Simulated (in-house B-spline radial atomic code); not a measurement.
# Ac²⁴⁺: excited configurations

Wanted: excitation energies of Ac²⁴⁺ as differences of total energies (ΔSCF).

Program: in-house B-spline radial atomic code version 1. Level of theory: Dirac-Hartree-Fock, average of configuration, Fermi nucleus, basis-set limit. These are calculated values, not measurements, unless marked.

### Step 1. Starting point

| Item | Value |
| --- | --- |
| element | actinium (Z = 89) |
| charge | +24 |
| electrons | 65 |
| configuration | [Kr] 4d10 4f14 5s2 5p3 |
| Hamiltonian | Dirac-Coulomb |
| nucleus | Fermi, rms radius 5.670 fm |

The outer shells:

[Kr] 4d10 4f14 5s2 5p3
```
[Kr] core
4d [↑↓][↑↓][↑↓][↑↓][↑↓]
4f [↑↓][↑↓][↑↓][↑↓][↑↓][↑↓][↑↓]
5s [↑↓]
5p [↑ ][↑ ][↑ ]
```

The boxes draw the filling by Hund's rule, which heavy ions in jj coupling don't follow; these runs average over all states of the configuration.

Settings, as recorded:

```ini
Z = 89
electrons = 65.0
configuration = [Kr] 4d10 4f14 5s2 5p3
hamiltonian = dirac
method = hf
spin_polarised = False
nucleus = fermi
rms_radius = 5.669742287528599
mass_number = 227
atomic_mass = 227.027750594
speed_of_light = 137.035999084
```

From the earlier run of the reference: total energy -25534.761749 hartree. Levels, eight at most:

```csv
orbital,occupation,energy (eV),<r> (bohr)
4p3/2,4,-1517.29,0.3683
4d3/2,4,-1267.17,0.3656
4d5/2,6,-1229.94,0.3758
4f5/2,6,-902.93,0.3641
4f7/2,8,-893.52,0.3691
5s1/2,2,-800.02,0.6704
5p1/2,1,-737.80,0.6885
5p3/2,2,-682.94,0.7418
```

### Step 2. [Kr] 4d9 4f14 5s2 5p3 9d1

Changes to the settings of step 1:

```diff
@@ -2,3 +2,3 @@
 electrons = 65.0
-configuration = [Kr] 4d10 4f14 5s2 5p3
+configuration = [Kr] 4d9 4f14 5s2 5p3 9d1
 hamiltonian = dirac
```

From the run's result record (rounded, not every field):

```text
status: converged
iterations: 9
energy [hartree]: {"total": -25494.1824119, "kinetic": 30697.2868432, "nuclear": -63797.1917686, "coulomb": 8017.08815168, "exact_exchange": -411.36563811}
breit [hartree]: {"gaunt": 37.00135, "retardation": -3.899336, "frequency_dependence": -0.849133}
qed [hartree]: {"self_energy": 29.40252, "uehling": -6.980439, "wichmann_kroll": 0.3572859}
recoil [hartree]: 0.03584497
total_with_corrections [hartree]: -25439.1143185
orbitals [hartree, bohr; first row names the columns]:
  - ["name", "occ", "eps", "<r>"]
  - ["1s1/2", 2.0, -3975.6728, 0.014332]
  - ["2s1/2", 2.0, -759.55165, 0.05941]
  - ["2p1/2", 2.0, -731.50398, 0.048378]
  - ["2p3/2", 4.0, -611.84999, 0.058151]
  - ["3s1/2", 2.0, -209.78367, 0.15423]
  - ["3p1/2", 2.0, -197.11573, 0.14531]
  - ["3p3/2", 4.0, -169.41448, 0.16281]
  - ["3d3/2", 4.0, -149.31684, 0.14103]
  - ["3d5/2", 6.0, -143.63853, 0.14628]
  - ["4s1/2", 2.0, -70.40155, 0.33475]
  - ["4p1/2", 2.0, -64.648892, 0.334]
  - ["4p3/2", 4.0, -57.332075, 0.36677]
  - ["4d3/2", 3.6, -48.224584, 0.36326]
  - ["4d5/2", 5.4, -46.841229, 0.37323]
  - ["4f5/2", 6.0, -34.812564, 0.36019]
  - ["4f7/2", 8.0, -34.460573, 0.36497]
  - ["5s1/2", 2.0, -30.527133, 0.66285]
  - ["5p1/2", 1.0, -28.214288, 0.67966]
  - ["5p3/2", 2.0, -26.125837, 0.73152]
  - ["9d3/2", 0.4, -5.0101499, 3.6394]
  - ["9d5/2", 0.6, -4.9721314, 3.668]
sum_r [bohr^k]: {"-1": 716.933, "1": 21.50254, "2": 22.78442}
energy_minus_base [hartree]: 40.5793371
energy_minus_base_with_corrections [hartree]: 40.5437193
```

It took 4.7 s on 1 thread, shared host.

energy_minus_base is the energy less that of the reference run.

### Step 3. Configuration [Kr] 4d10 4f13 5s2 5p3 8f1

Changes to the settings of step 2:

```diff
@@ -2,3 +2,3 @@
 electrons = 65.0
-configuration = [Kr] 4d9 4f14 5s2 5p3 9d1
+configuration = [Kr] 4d10 4f13 5s2 5p3 8f1
 hamiltonian = dirac
```

Result record:

```text
status: converged
iterations: 9
energy [hartree]: {"total": -25507.775536, "kinetic": 30712.3089935, "nuclear": -63832.3093974, "coulomb": 8024.54648075, "exact_exchange": -412.321612751}
breit [hartree]: {"gaunt": 37.04594, "retardation": -3.906435, "frequency_dependence": -0.8492951}
qed [hartree]: {"self_energy": 29.40264, "uehling": -6.980108, "wichmann_kroll": 0.3572692}
recoil [hartree]: 0.03584562
total_with_corrections [hartree]: -25452.6696848
orbitals [hartree, bohr; first row names the columns]:
  - ["name", "occ", "eps", "<r>"]
  - ["1s1/2", 2.0, -3975.2716, 0.014332]
  - ["2s1/2", 2.0, -759.2403, 0.059417]
  - ["2p1/2", 2.0, -731.1666, 0.048385]
  - ["2p3/2", 4.0, -611.53997, 0.05816]
  - ["3s1/2", 2.0, -209.70347, 0.15426]
  - ["3p1/2", 2.0, -197.01835, 0.14535]
  - ["3p3/2", 4.0, -169.33587, 0.16285]
  - ["3d3/2", 4.0, -149.20976, 0.14093]
  - ["3d5/2", 6.0, -143.53974, 0.14615]
  - ["4s1/2", 2.0, -70.389715, 0.33471]
  - ["4p1/2", 2.0, -64.656643, 0.33395]
  - ["4p3/2", 4.0, -57.332131, 0.36665]
  - ["4d3/2", 4.0, -48.123037, 0.36338]
  - ["4d5/2", 6.0, -46.736537, 0.37339]
  - ["4f5/2", 5.5714, -34.805791, 0.35988]
  - ["4f7/2", 7.4286, -34.452798, 0.36466]
  - ["5s1/2", 2.0, -30.45839, 0.66289]
  - ["5p1/2", 1.0, -28.145585, 0.67972]
  - ["5p3/2", 2.0, -26.058402, 0.73163]
  - ["8f5/2", 0.42857, -5.8134105, 2.9952]
  - ["8f7/2", 0.57143, -5.7976917, 3.0039]
sum_r [bohr^k]: {"-1": 717.3276, "1": 20.84887, "2": 17.98423}
energy_minus_base [hartree]: 26.986213
energy_minus_base_with_corrections [hartree]: 26.988353
```

It took 1.7 s on 1 thread, shared host.

### Step 4. Configuration [Kr] 4d10 4f14 5s2 5p2 8d1

Changes to the settings of step 3:

```diff
@@ -2,3 +2,3 @@
 electrons = 65.0
-configuration = [Kr] 4d10 4f13 5s2 5p3 8f1
+configuration = [Kr] 4d10 4f14 5s2 5p2 8d1
 hamiltonian = dirac
```

Result record:

```text
status: converged
iterations: 9
energy [hartree]: {"total": -25515.5349624, "kinetic": 30715.5829489, "nuclear": -63889.0323469, "coulomb": 8073.12279663, "exact_exchange": -415.208361128}
breit [hartree]: {"gaunt": 37.01452, "retardation": -3.901067, "frequency_dependence": -0.8473086}
qed [hartree]: {"self_energy": 29.39461, "uehling": -6.979146, "wichmann_kroll": 0.3572141}
recoil [hartree]: 0.0358243
total_with_corrections [hartree]: -25460.4603175
orbitals [hartree, bohr; first row names the columns]:
  - ["name", "occ", "eps", "<r>"]
  - ["1s1/2", 2.0, -3974.5914, 0.014332]
  - ["2s1/2", 2.0, -758.43057, 0.059413]
  - ["2p1/2", 2.0, -730.37975, 0.048381]
  - ["2p3/2", 4.0, -610.72982, 0.058155]
  - ["3s1/2", 2.0, -208.79394, 0.15427]
  - ["3p1/2", 2.0, -196.11233, 0.14537]
  - ["3p3/2", 4.0, -168.43184, 0.16289]
  - ["3d3/2", 4.0, -148.32137, 0.14095]
  - ["3d5/2", 6.0, -142.64907, 0.14619]
  - ["4s1/2", 2.0, -69.675955, 0.3356]
  - ["4p1/2", 2.0, -63.947382, 0.33498]
  - ["4p3/2", 4.0, -56.678851, 0.36797]
  - ["4d3/2", 4.0, -47.498183, 0.36503]
  - ["4d5/2", 6.0, -46.126719, 0.3752]
  - ["4f5/2", 6.0, -34.114486, 0.36314]
  - ["4f7/2", 8.0, -33.767636, 0.36806]
  - ["5s1/2", 2.0, -30.066198, 0.66672]
  - ["5p1/2", 0.66667, -27.851678, 0.68419]
  - ["5p3/2", 1.3333, -25.807451, 0.73653]
  - ["8d3/2", 0.4, -6.5590367, 2.7577]
  - ["8d5/2", 0.6, -6.5021232, 2.7826]
sum_r [bohr^k]: {"-1": 717.9649, "1": 20.36059, "2": 16.11991}
energy_minus_base [hartree]: 19.2267866
energy_minus_base_with_corrections [hartree]: 19.1977203
```

It took 1.7 s on 1 thread, shared host.

### Step 5. Run with [Kr] 4d10 4f14 5s2 5p2 5d1

Changes to the settings of step 4:

```diff
@@ -2,3 +2,3 @@
 electrons = 65.0
-configuration = [Kr] 4d10 4f14 5s2 5p2 8d1
+configuration = [Kr] 4d10 4f14 5s2 5p2 5d1
 hamiltonian = dirac
```

Result record:

```text
status: converged
iterations: 9
energy [hartree]: {"total": -25530.3149635, "kinetic": 30730.2544129, "nuclear": -63973.9289231, "coulomb": 8129.12474442, "exact_exchange": -415.765197744}
breit [hartree]: {"gaunt": 37.02526, "retardation": -3.902987, "frequency_dependence": -0.8472244}
qed [hartree]: {"self_energy": 29.39312, "uehling": -6.978778, "wichmann_kroll": 0.3571956}
recoil [hartree]: 0.03583357
total_with_corrections [hartree]: -25475.2325412
orbitals [hartree, bohr; first row names the columns]:
  - ["name", "occ", "eps", "<r>"]
  - ["1s1/2", 2.0, -3973.6294, 0.014332]
  - ["2s1/2", 2.0, -757.47646, 0.059414]
  - ["2p1/2", 2.0, -729.42254, 0.048382]
  - ["2p3/2", 4.0, -609.77632, 0.058157]
  - ["3s1/2", 2.0, -207.88587, 0.15429]
  - ["3p1/2", 2.0, -195.20088, 0.14538]
  - ["3p3/2", 4.0, -167.5272, 0.16291]
  - ["3d3/2", 4.0, -147.40908, 0.14097]
  - ["3d5/2", 6.0, -141.73892, 0.14621]
  - ["4s1/2", 2.0, -68.825543, 0.33575]
  - ["4p1/2", 2.0, -63.098443, 0.33514]
  - ["4p3/2", 4.0, -55.838591, 0.36824]
  - ["4d3/2", 4.0, -46.662213, 0.3654]
  - ["4d5/2", 6.0, -45.293717, 0.37561]
  - ["4f5/2", 6.0, -33.273139, 0.36396]
  - ["4f7/2", 8.0, -32.927616, 0.36892]
  - ["5s1/2", 2.0, -29.378819, 0.66988]
  - ["5p1/2", 0.66667, -27.188169, 0.68801]
  - ["5p3/2", 1.3333, -25.175362, 0.74109]
  - ["5d3/2", 0.4, -21.53329, 0.78665]
  - ["5d5/2", 0.6, -21.174107, 0.80145]
sum_r [bohr^k]: {"-1": 718.9188, "1": 18.4162, "2": 8.279136}
energy_minus_base [hartree]: 4.44678547
energy_minus_base_with_corrections [hartree]: 4.42549653
```

Run time: 1.2 s. Hardware: 1 thread, shared host.

### Step 6. Run with [Kr] 4d10 4f13 5s2 5p3 6s1

Changes to the settings of step 5:

```diff
@@ -2,3 +2,3 @@
 electrons = 65.0
-configuration = [Kr] 4d10 4f14 5s2 5p2 5d1
+configuration = [Kr] 4d10 4f13 5s2 5p3 6s1
 hamiltonian = dirac
```

Result record:

```text
status: converged
iterations: 9
energy [hartree]: {"total": -25518.8039102, "kinetic": 30726.3898861, "nuclear": -63892.8471545, "coulomb": 8060.22544835, "exact_exchange": -412.572090178}
breit [hartree]: {"gaunt": 37.05873, "retardation": -3.907965, "frequency_dependence": -0.8490078}
qed [hartree]: {"self_energy": 29.41582, "uehling": -6.983248, "wichmann_kroll": 0.3574214}
recoil [hartree]: 0.03586339
total_with_corrections [hartree]: -25463.6763037
orbitals [hartree, bohr; first row names the columns]:
  - ["name", "occ", "eps", "<r>"]
  - ["1s1/2", 2.0, -3974.6452, 0.014332]
  - ["2s1/2", 2.0, -758.65109, 0.059418]
  - ["2p1/2", 2.0, -730.5661, 0.048386]
  - ["2p3/2", 4.0, -610.94494, 0.058161]
  - ["3s1/2", 2.0, -209.14303, 0.15426]
  - ["3p1/2", 2.0, -196.44942, 0.14536]
  - ["3p3/2", 4.0, -168.76962, 0.16286]
  - ["3d3/2", 4.0, -148.63828, 0.14094]
  - ["3d5/2", 6.0, -142.96924, 0.14616]
  - ["4s1/2", 2.0, -69.854542, 0.3347]
  - ["4p1/2", 2.0, -64.111996, 0.33402]
  - ["4p3/2", 4.0, -56.791565, 0.36677]
  - ["4d3/2", 4.0, -47.579901, 0.36354]
  - ["4d5/2", 6.0, -46.194742, 0.37357]
  - ["4f5/2", 5.5714, -34.261375, 0.36018]
  - ["4f7/2", 7.4286, -33.908928, 0.36498]
  - ["5s1/2", 2.0, -29.988807, 0.66358]
  - ["5p1/2", 1.0, -27.661319, 0.68112]
  - ["5p3/2", 2.0, -25.58611, 0.73391]
  - ["6s1/2", 1.0, -16.835912, 1.1345]
sum_r [bohr^k]: {"-1": 718.0078, "1": 18.997, "2": 9.30067}
energy_minus_base [hartree]: 15.9578388
energy_minus_base_with_corrections [hartree]: 15.9817341
```

It took 1.4 s on 1 thread, shared host.

Radial density 4πr²n(r) and radial functions P(r) = rR(r):

```
r (bohr)      4πr²n   4f7/2    5p3/2    6s1/2
 0.00146      31.58  0.0000   0.0059   0.1140
 0.00222      52.27  0.0000   0.0127   0.1437
 0.00336      80.21  0.0000   0.0263   0.1718
 0.00509      111.1  0.0000   0.0533   0.1884
 0.00772      132.9  0.0001   0.1037   0.1749
  0.0117      132.3  0.0005   0.1885   0.1065
  0.0178      119.4  0.0023   0.3090  -0.0344
  0.0269      134.4  0.0096   0.4186  -0.2086
  0.0408      169.2  0.0379   0.3914  -0.2820
  0.0619      148.9  0.1321   0.0590  -0.0677
  0.0938      144.4  0.3858  -0.4699   0.3293
   0.142      155.5  0.8892  -0.4929   0.2713
   0.216      97.01  1.5132   0.4240  -0.4172
   0.327      110.5  1.7175   0.7822  -0.3024
   0.496      49.36  1.1750  -0.5942   0.7212
   0.752      13.40  0.4049  -1.4289   0.0212
    1.14      2.659  0.0500  -0.5780  -1.2086
    1.73     0.2313  0.0013  -0.0456  -0.4750
    2.62  0.0005208  0.0000  -0.0004  -0.0228
    3.97  3.082e-09  0.0000   0.0000  -0.0001
```

On the record's full grid the radial density has clear maxima near r = 0.0095, 0.041, 0.12, 0.33 bohr.

X-ray form factor of the spherical density:

| sinθ/λ (1/Å) | f (electrons) |
| --- | --- |
| 0 | 65.000 |
| 0.1 | 64.324 |
| 0.2 | 62.401 |
| 0.3 | 59.508 |
| 0.4 | 55.986 |
| 0.6 | 48.242 |
| 0.8 | 40.746 |
| 1 | 34.158 |
| 1.4 | 24.460 |
| 1.8 | 18.737 |
| 2.5 | 13.891 |
| 4 | 8.194 |
| 6 | 4.911 |

### Step 7. All configurations in order

| net move | configuration | energy above the reference (eV) | with Breit, QED, recoil (eV) | largest <r> (bohr) |
| --- | --- | --- | --- | --- |
| 5p → 5d | [Kr] 4d10 4f14 5s2 5p2 5d1 | 121.00 | 120.42 | 0.801 |
| 4f → 6s | [Kr] 4d10 4f13 5s2 5p3 6s1 | 434.23 | 434.89 | 1.13 |
| 5p → 8d | [Kr] 4d10 4f14 5s2 5p2 8d1 | 523.19 | 522.40 | 2.78 |
| 4f → 8f | [Kr] 4d10 4f13 5s2 5p3 8f1 | 734.33 | 734.39 | 3.00 |
| 4d → 9d | [Kr] 4d9 4f14 5s2 5p3 9d1 | 1104.22 | 1103.25 | 3.67 |

Quantum defects of the promoted electron, δ = n − ζ/√(−2ε) with ζ = 25 and ε its orbital energy in hartree:

| promotion | δ |
| --- | --- |
| 4f → 6s | 1.692 |
| 5p → 8d | 1.079 |
| 4f → 8f | 0.663 |
| 4d → 9d | 1.084 |

What this shows: At the bottom stands 5p → 5d (121.00 eV), at the top 4d → 9d (1104.22 eV). Koopmans' estimate of the ionisation threshold is 682.94 eV; 2 configurations exceed it by over 2 % and could autoionise. Two partly filled shells share a symmetry and can mix in the average, which may lower the energy, for: 4f → 8f; 4d → 9d. These are averages over configurations, without correlation, not spectroscopic levels.
